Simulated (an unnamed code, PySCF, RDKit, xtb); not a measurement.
**Which structure has the formula [CH8ClSi3]+?**

Given the formula [CH8ClSi3]+ (charge +1) and nothing else, which arrangement of the atoms is the most stable in the gas at 400 K, and what are its properties?

The funnel: GFN2-xTB relaxations, single points with a density functional, relaxations at B3LYP/6-31G*, harmonic vibrations, and a last energy at a higher level. All values are calculated.

7 further runs of the same task are left out: 7 set aside as unsound or not needed.

## 1. Possible bonding patterns

All bonding patterns within simple valence rules are listed by program: one Lewis structure each, at most two rings and one unusual centre or charged pair. O–O, O–halogen and N–halogen bonds and N–N–N chains are not drawn. That gives 45 candidates.

c040 [SiH3][SiH+][C@H]([SiH3])Cl; c052 [SiH2+]C[Si@H]([SiH3])Cl; c093 [SiH3][SiH2][SiH+]CCl; c137 [SiH3]C[SiH2][SiH+]Cl; c162 [SiH3]C[SiH+][SiH2]Cl; c204 C[Si@H](Cl)[SiH+][SiH3]; c268 [SiH2+][SiH2][C@H]([SiH3])Cl; c300 [SiH2+][C@H](Cl)[SiH2][SiH3]; c325 [SiH3]C[Si+]([SiH3])Cl; c357 [CH2+][Si@H]([SiH3])[SiH2]Cl; c358 [CH2+][SiH2][Si@H]([SiH3])Cl; c363 C[Si+](Cl)[SiH2][SiH3]; c384 [SiH3][SiH+]C[SiH2]Cl; c390 C[SiH+][Si@H]([SiH3])Cl; c399 [SiH3][SiH]([SiH3])[CH+]Cl; c422 [SiH3][CH+][SiH2][SiH2]Cl; c426 [SiH2+][SiH2]C[SiH2]Cl; c444 C[Si@H]([SiH3])[SiH+]Cl; c454 C[SiH2][Si+]([SiH3])Cl; c470 C[Si@H](Cl)[SiH2][SiH2+]; c478 [SiH3][Si+]([SiH3])CCl; c482 [SiH2+][SiH2][SiH2]CCl; c516 C[SiH2][Si@H]([SiH2+])Cl; c519 [SiH3][SiH+][SiH2]CCl; c525 [SiH3][CH+][Si@H]([SiH3])Cl; c578 [CH2+][Si]([SiH3])([SiH3])Cl; c629 [SiH3][C+]([SiH3])[SiH2]Cl; c671 [SiH2+]C[SiH2][SiH2]Cl; c686 [SiH3]C([SiH3])[SiH+]Cl; c710 C[Si+]([SiH3])[SiH2]Cl; c720 [SiH2+][Si@H]([SiH3])CCl; c726 C[Si@]([SiH2+])([SiH3])Cl; c736 [CH2+][SiH2][SiH2][SiH2]Cl; c745 [SiH2+]C([SiH3])([SiH3])Cl; c770 C[SiH+][SiH2][SiH2]Cl; c803 [SiH3][SiH2][C+]([SiH3])Cl; c815 C[SiH2][SiH+][SiH2]Cl; c836 [SiH3][SiH2]C[SiH+]Cl; c839 [CH2+][Si@H](Cl)[SiH2][SiH3]; c859 [SiH3][SiH2][SiH2][CH+]Cl; and 5 more.

Candidates are built by distance geometry, with a force field where one applies, in up to four conformers (letters a to d). 3 starts with atoms placed at random are added, to find patterns that the rules miss.

## 2. Cheap relaxation of all starts

All 119 starts are relaxed the same way. One of them, c836c (enumerated, embedded by distance geometry and MMFF94), in full:

The input, start.xyz:

```xyz
13
c836c
C      1.008060    -0.430257    -2.006149
Cl     3.912812     0.617933    -2.701853
Si    -0.642129     0.752373     0.809885
Si    -0.118538    -1.005851    -0.641476
Si     2.691893    -0.256703    -1.330899
H     -1.241811     1.829963     0.025762
H      0.671487     1.273781     1.361408
H     -1.482137     0.297226     1.876273
H      0.452687    -2.154221     0.145909
H     -1.432237    -1.503058    -1.232733
H      0.658757     0.473075    -2.453358
H      0.999631    -1.192446    -2.817649
H      3.292712    -1.582432    -1.004241
```

Command:

```bash
xtb start.xyz --gfn 2 --opt --chrg 1
```

Standard output, shortened:

```text
* xtb version 6.7.1
[...]
          :  # basis functions                  52          :
[...]
          :  # electrons                        30          :
[...]
          :  Hamiltonian                  GFN2-xTB          :
[...]
          :  net charge                          1          :
          :  unpaired electrons                  0          :
[...]
   *** convergence criteria satisfied after 20 iterations ***
[...]
   *** GEOMETRY OPTIMIZATION CONVERGED AFTER 40 ITERATIONS ***
[...]
   *** convergence criteria satisfied after 3 iterations ***
[...]
         ::                     SUMMARY                     ::
         :::::::::::::::::::::::::::::::::::::::::::::::::::::
         :: total energy             -15.556411153520 Eh    ::
         :: gradient norm              0.000842090876 Eh/a0 ::
         :: HOMO-LUMO gap              1.739341714364 eV    ::
         ::.................................................::
         :: SCC energy               -15.686012381998 Eh    ::
         :: -> isotropic ES            0.114998252852 Eh    ::
         :: -> anisotropic ES         -0.012697855215 Eh    ::
         :: -> anisotropic XC         -0.012924067824 Eh    ::
         :: -> dispersion             -0.010124998112 Eh    ::
         :: repulsion energy           0.129601228479 Eh    ::
         :: add. restraining           0.000000000000 Eh    ::
         :: total charge               1.000000000000 e     ::
         :::::::::::::::::::::::::::::::::::::::::::::::::::::
[...]
        15        2.0000           -0.5124042             -13.9432 (HOMO)
        16                         -0.4484846             -12.2039 (LUMO)
[...]
          | TOTAL ENERGY              -15.556411153520 Eh   |
          | GRADIENT NORM               0.000842090876 Eh/α |
          | HOMO-LUMO GAP               1.739341714364 eV   |
           -------------------------------------------------
[...]
```

## 3. The minima found

119 of the 119 relaxations converged; 28 ended on a minimum already found. 91 distinct structures remain, the lowest 22 here:

| label | start | SMILES after | spin | energy (kcal/mol) | note |
| --- | --- | --- | --- | --- | --- |
| c426c | drawn | C1[SiH2][SiH2][Cl+][SiH2]1 | singlet | 0.0 | bonds changed |
| c422c | drawn | [SiH3]C1[SiH2][Cl+][SiH2]1 | singlet | 4.9 | bonds changed |
| c358a | drawn | [SiH3][Si@H]1C[SiH2][Cl+]1 | singlet | 5.9 | bonds changed |
| c052b | drawn | [SiH3][Si@H]1C[SiH2][Cl+]1 | singlet | 5.9 | bonds changed |
| c325a | drawn | [SiH3]C[Si+]([SiH3])Cl | singlet | 7.3 |  |
| c578a | drawn | [SiH3]C[Si+]([SiH3])Cl | singlet | 7.5 | bonds changed |
| c422b | drawn | [SiH2+][C@H]([SiH3])[SiH2]Cl | singlet | 8.8 | bonds changed |
| c885c | drawn | [SiH2+][C@H]([SiH3])[SiH2]Cl | singlet | 8.9 |  |
| c162a | drawn | [SiH3]C[SiH+][SiH2]Cl | singlet | 9.2 |  |
| c162c | drawn | [SiH3]C[SiH+][SiH2]Cl | singlet | 9.3 |  |
| c162b | drawn | [SiH3]C[SiH+][SiH2]Cl | singlet | 9.3 |  |
| c525b | drawn | [SiH3]C([SiH3])[SiH+]Cl | singlet | 9.4 | bonds changed |
| c454c | drawn | C[SiH2][Si+]([SiH3])Cl | singlet | 9.6 |  |
| c454a | drawn | C[SiH2][Si+]([SiH3])Cl | singlet | 9.7 |  |
| c686b | drawn | [SiH3]C([SiH3])[SiH+]Cl | singlet | 9.8 |  |
| c454b | drawn | C[SiH2][Si+]([SiH3])Cl | singlet | 9.8 |  |
| c384b | drawn | [SiH3][SiH+]C[SiH2]Cl | singlet | 9.8 |  |
| c710c | drawn | C[Si+]([SiH3])[SiH2]Cl | singlet | 9.9 |  |
| c384a | drawn | [SiH3][SiH+]C[SiH2]Cl | singlet | 10.0 |  |
| c868a | drawn | [SiH2+][C@H]([SiH3])[SiH2]Cl | singlet | 10.1 | bonds changed |
| c710a | drawn | C[Si+]([SiH3])[SiH2]Cl | singlet | 10.8 |  |
| c885a | drawn | [SiH2+][C@H]([SiH3])[SiH2]Cl | singlet | 11.0 |  |

## 4. Screening with a density functional

A choice of the minima (the low ones first, few conformers of a pattern, up to a cap) and the lowest that fell apart get a single point at r2SCAN-D4/def2-SVP on the tight-binding geometry, and one at HF/STO-3G for comparison. The lowest singlets are also tried as triplets at the same geometry (label ending in t). Within 40 kcal/mol but not screened, among others: c162b, c454b, c384a, c868a, c710a, c885a, c935a, c770b, c770c, c363b and 44 more. The first, c426c:

The input, input.yaml:

```yaml
crystal:
  periodic: [false, false, false]
  atoms:
    - {symbol: C, position_ang: [1.313186, 1.519622, 0.639780]}
    - {symbol: Cl, position_ang: [1.753514, 1.311030, -2.486831]}
    - {symbol: Si, position_ang: [0.043336, -0.081596, -2.013400]}
    - {symbol: Si, position_ang: [-0.362935, 0.651344, 0.192944]}
    - {symbol: Si, position_ang: [2.159717, 2.542938, -0.711919]}
    - {symbol: H, position_ang: [0.745169, -1.320060, -2.339865]}
    - {symbol: H, position_ang: [-0.803524, 0.304439, -3.137037]}
    - {symbol: H, position_ang: [-0.605546, -0.445374, 1.130781]}
    - {symbol: H, position_ang: [-1.438834, 1.647768, 0.227289]}
    - {symbol: H, position_ang: [2.008376, 0.743055, 0.971030]}
    - {symbol: H, position_ang: [1.153155, 2.147736, 1.516679]}
    - {symbol: H, position_ang: [1.494009, 3.784880, -1.074973]}
    - {symbol: H, position_ang: [3.613373, 2.538554, -0.738784]}
basis:
  gaussian:
    orbitals: def2-SVP
total_charge: 1
magnetization:
  spin_polarized: false
hamiltonian:
  xc: r2scan
  dispersion: d4
scf:
  lower_state_search: "off"
output: {orbitals: {seedname: orbitals}}
```

Command:

```bash
dft run input.yaml --threads 2 --pin off --max-ram 4350MiB --events-out events.jsonl --progress --plain --runs-dir runs
```

Standard output, shortened:

```text
Warning: RAYON_NUM_THREADS=2 ignored (pool sized by the plan → 2); use --threads N
Functional definition: r2SCAN
  name "r2SCAN"
[...]
1405 factors; their error is unknown
[...]
mean field -37301.13549179 eV, -1370.7914457056 hartree, gradient 2.9e-6 eV, S^2 0.000000; 0 other end points of the search recorded, 0 dependent functions left out
reference -37301.13550369 eV, -1370.7914461428 hartree; 36, 36 occupied and 90, 90 virtual orbitals, 1405 factors
Total energy: -37301.22513355 eV, -1370.7947399794 hartree
Checks for a lower state left out: stability, starts, cluster_reference, orbital_swaps, neighbouring_geometries, increment
```

Run time: 1.4 s. Hardware: 2 threads of Intel Xeon 6975P-C (Granite Rapids), shared host; peak memory 0.17 GiB.

Relative energies in kcal/mol, each column from its lowest structure that stays in one piece:

| label | SMILES | spin | GFN2-xTB | HF/STO-3G | r2SCAN-D4/def2-SVP |
| --- | --- | --- | --- | --- | --- |
| c426c | C1[SiH2][SiH2][Cl+][SiH2]1 | singlet | 0.0 | 0.0 | 0.0 |
| c052b | [SiH3][Si@H]1C[SiH2][Cl+]1 | singlet | 5.9 | 12.8 | 8.5 |
| c358a | [SiH3][Si@H]1C[SiH2][Cl+]1 | singlet | 5.9 | 13.1 | 8.6 |
| c422c | [SiH3]C1[SiH2][Cl+][SiH2]1 | singlet | 4.9 | 20.6 | 8.8 |
| c578a | [SiH3]C[Si+]([SiH3])Cl | singlet | 7.5 | 36.6 | 16.9 |
| c325a | [SiH3]C[Si+]([SiH3])Cl | singlet | 7.3 | 36.5 | 17.1 |
| c454a | C[SiH2][Si+]([SiH3])Cl | singlet | 9.7 | 32.6 | 20.0 |
| c454c | C[SiH2][Si+]([SiH3])Cl | singlet | 9.6 | 32.8 | 20.3 |
| c525b | [SiH3]C([SiH3])[SiH+]Cl | singlet | 9.4 | 58.4 | 23.0 |
| c686b | [SiH3]C([SiH3])[SiH+]Cl | singlet | 9.8 | 58.3 | 23.1 |
| c710c | C[Si+]([SiH3])[SiH2]Cl | singlet | 9.9 | 34.6 | 25.2 |
| c384b | [SiH3][SiH+]C[SiH2]Cl | singlet | 9.8 | 41.5 | 25.7 |
| c885c | [SiH2+][C@H]([SiH3])[SiH2]Cl | singlet | 8.9 | 53.2 | 26.7 |
| c422b | [SiH2+][C@H]([SiH3])[SiH2]Cl | singlet | 8.8 | 54.4 | 27.7 |
| c162c | [SiH3]C[SiH+][SiH2]Cl | singlet | 9.3 | 44.3 | 28.1 |
| c162a | [SiH3]C[SiH+][SiH2]Cl | singlet | 9.2 | 43.9 | 28.2 |
| c052bt | [SiH3][Si@H]1C[SiH2][Cl+]1 | triplet | – | – | 106.2 |
| c426ct | C1[SiH2][SiH2][Cl+][SiH2]1 | triplet | – | – | 118.8 |
| c483 | [CH2][SiH][SiH2].[ClH].[SiH2] ‡ | singlet | 121.8 | 236.2 | 145.7 |

‡ marks the bonded skeleton alone, with all bonds drawn single: no Lewis structure was assigned that passes a check against the bond lengths.

Measured from c426c, GFN2-xTB misplaces c422b by 19 kcal/mol against r2SCAN-D4/def2-SVP, so minima dropped on its energies alone could hide the lowest isomer.

## 5. A second chance for lost patterns

Some ordinary bonding patterns rearranged or fell apart under GFN2-xTB. Their starts are relaxed at r2SCAN-D4/def2-SVP instead (label ending in r). The first, c052ar:

The input, input.yaml:

```yaml
crystal:
  periodic: [false, false, false]
  atoms:
    - {symbol: C, position_ang: [-0.088238, -1.091207, -0.938193]}
    - {symbol: Cl, position_ang: [-2.188075, -2.357989, 1.068758]}
    - {symbol: Si, position_ang: [1.045398, 0.347823, -1.221559]}
    - {symbol: Si, position_ang: [-0.576465, -1.052011, 0.829326]}
    - {symbol: Si, position_ang: [1.080194, -1.773599, 2.258745]}
    - {symbol: H, position_ang: [0.438365, 1.633659, -0.882030]}
    - {symbol: H, position_ang: [2.300525, 0.160905, -0.474947]}
    - {symbol: H, position_ang: [-0.944955, -0.954531, -1.538688]}
    - {symbol: H, position_ang: [0.391980, -2.029027, -1.188127]}
    - {symbol: H, position_ang: [-1.108959, 0.298004, 1.274838]}
    - {symbol: H, position_ang: [2.204506, -0.761055, 2.276112]}
    - {symbol: H, position_ang: [0.590312, -1.852404, 3.688259]}
    - {symbol: H, position_ang: [1.670125, -3.042355, 1.880149]}
basis:
  gaussian:
    orbitals: def2-SVP
relax:
  f_tol: 0.01
scf:
  lower_state_search: off
output:
  orbitals: {seedname: orbitals}
total_charge: 1
hamiltonian:
  xc: {name: r2SCAN}
  dispersion: d4
```

Command:

```bash
dft run input.yaml --threads 2 --pin off --max-ram 4350MiB --events-out events.jsonl --progress --plain --runs-dir runs
```

Standard output, shortened:

```text
Warning: RAYON_NUM_THREADS=2 ignored (pool sized by the plan → 2); use --threads N
[...]
[... 2 set-up lines as earlier in the session ...]
[...]
1405 factors; their error is unknown
[...]
mean field -37298.97843227 eV, -1370.7121752303 hartree, gradient 5.2e-6 eV, S^2 0.000000; 0 other end points of the search recorded, 0 dependent functions left out
[...]
reference -37298.97844393 eV, -1370.7121756588 hartree; 36, 36 occupied and 90, 90 virtual orbitals, 1405 factors
[...]
Atom 9 at    -1.900807    -0.195388     1.368104 Å, force     0.000890    -0.003425    -0.001941 eV/Å
Atom 10 at     1.839540    -0.656642     1.117850 Å, force    -0.003705     0.000431    -0.001968 eV/Å
Atom 11 at     1.214109    -0.818175     3.406310 Å, force     0.000401    -0.000939    -0.001920 eV/Å
Atom 12 at     1.660628    -2.827224     1.998844 Å, force    -0.002340     0.000073     0.001334 eV/Å
Dipole moment:     0.878190     0.631746    -0.078729 e Å
Checks for a lower state left out: stability, starts, cluster_reference, orbital_swaps, neighbouring_geometries, increment
```

Wall time 54 s (2 threads of Intel Xeon 6975P-C (Granite Rapids), shared host); peak memory 0.18 GiB.

Energies at r2SCAN-D4/def2-SVP after that relaxation, from the lowest structure of the screen (which was not relaxed at this level):

| label | SMILES | spin | energy (kcal/mol) |
| --- | --- | --- | --- |
| c052ar | [Cl][SiH]1[CH2][SiH2][H][SiH2]1 ‡ | singlet | 9.0 |
| c357ar | [SiH3][SiH]1[H][SiH]([Cl])[CH2]1 ‡ | singlet | 10.1 |
| c358ar | [Cl][SiH]1[CH2][SiH2][SiH3]1 ‡ | singlet | 19.5 |
| c422ar | [SiH3][CH]1[SiH2][H][SiH]1[Cl] ‡ | singlet | 13.5 |

‡ marks the bonded skeleton alone, with all bonds drawn single: no Lewis structure was assigned that passes a check against the bond lengths.

## 6. Relaxing the best candidates

6 candidates are relaxed at B3LYP/6-31G* (chosen among the lowest in one piece). The first, c426c:

The input, input.yaml:

```yaml
crystal:
  periodic: [false, false, false]
  atoms:
    - {symbol: C, position_ang: [1.313186, 1.519622, 0.639780]}
    - {symbol: Cl, position_ang: [1.753514, 1.311030, -2.486831]}
    - {symbol: Si, position_ang: [0.043336, -0.081596, -2.013400]}
    - {symbol: Si, position_ang: [-0.362935, 0.651344, 0.192944]}
    - {symbol: Si, position_ang: [2.159717, 2.542938, -0.711919]}
    - {symbol: H, position_ang: [0.745169, -1.320060, -2.339865]}
    - {symbol: H, position_ang: [-0.803524, 0.304439, -3.137037]}
    - {symbol: H, position_ang: [-0.605546, -0.445374, 1.130781]}
    - {symbol: H, position_ang: [-1.438834, 1.647768, 0.227289]}
    - {symbol: H, position_ang: [2.008376, 0.743055, 0.971030]}
    - {symbol: H, position_ang: [1.153155, 2.147736, 1.516679]}
    - {symbol: H, position_ang: [1.494009, 3.784880, -1.074973]}
    - {symbol: H, position_ang: [3.613373, 2.538554, -0.738784]}
basis:
  gaussian:
    orbitals: 6-31G_st_-spherical.json
relax:
  f_tol: 0.003
hamiltonian:
  xc: {name: B3LYP}
scf:
  lower_state_search: off
total_charge: 1
```

The basis set 6-31G* is read from a file made from the Basis Set Exchange's data (not shown).

Command:

```bash
dft run input.yaml --threads 2 --pin off --max-ram 4350MiB --events-out events.jsonl --progress --plain --runs-dir runs
```

Standard output, shortened:

```text
Warning: RAYON_NUM_THREADS=2 ignored (pool sized by the plan → 2); use --threads N
[...]
Functional definition: B3LYP
  name "B3LYP"
[...]
1148 factors; integrals over basis functions are off by at most 6.7e-4 eV
[...]
mean field -37316.83496347 eV, -1371.3683906482 hartree, gradient 4.8e-6 eV, S^2 0.000000; 0 other end points of the search recorded, 0 dependent functions left out
[...]
Atom 9 at     2.056966     0.708623     0.964401 Å, force    -0.000163     0.000975     0.000274 eV/Å
Atom 10 at     1.185773     2.136482     1.527430 Å, force     0.000620     0.000621     0.000011 eV/Å
Atom 11 at     1.429838     3.781154    -1.009804 Å, force     0.000240    -0.001117    -0.000174 eV/Å
Atom 12 at     3.604626     2.622332    -0.713593 Å, force    -0.000422    -0.000482    -0.000146 eV/Å
Dipole moment:    -0.034025     0.011548     0.291051 e Å
Checks for a lower state left out: stability, starts, cluster_reference, orbital_swaps, neighbouring_geometries, increment
```

Run time: 22 s. Hardware: 2 threads of Intel Xeon 6975P-C (Granite Rapids), shared host; peak memory 0.23 GiB.

Energy change by step (eV): 0.0000, -0.0930, -0.1102, -0.1120, -0.1130, -0.1133, -0.1134, -0.1055, -0.1135, -0.1135, -0.1135, -0.1135.

After the run. Bond lengths: Cl2–Si3 2.275 Å, C1–Si4 1.909 Å, Si3–Si4 2.370 Å, C1–Si5 1.862 Å, Cl2–Si5 2.258 Å, Si3–H6 1.477 Å, Si3–H7 1.476 Å, Si4–H8 1.478 Å, Si4–H9 1.480 Å, C1–H10 1.097 Å, C1–H11 1.100 Å, Si5–H12 1.473 Å, Si5–H13 1.472 Å. Some angles: Cl2–Si3–Si4 97.8°, Si3–Cl2–Si5 105.0°, C1–Si4–Si3 103.2°, Si4–C1–Si5 115.2°, C1–Si5–Cl2 102.9°, Cl2–Si3–H6 99.8°, Cl2–Si3–H7 100.2°, Si4–Si3–H6 119.6°, Si4–Si3–H7 120.2°, C1–Si4–H8 112.2°.

[end of part 1 of 3]
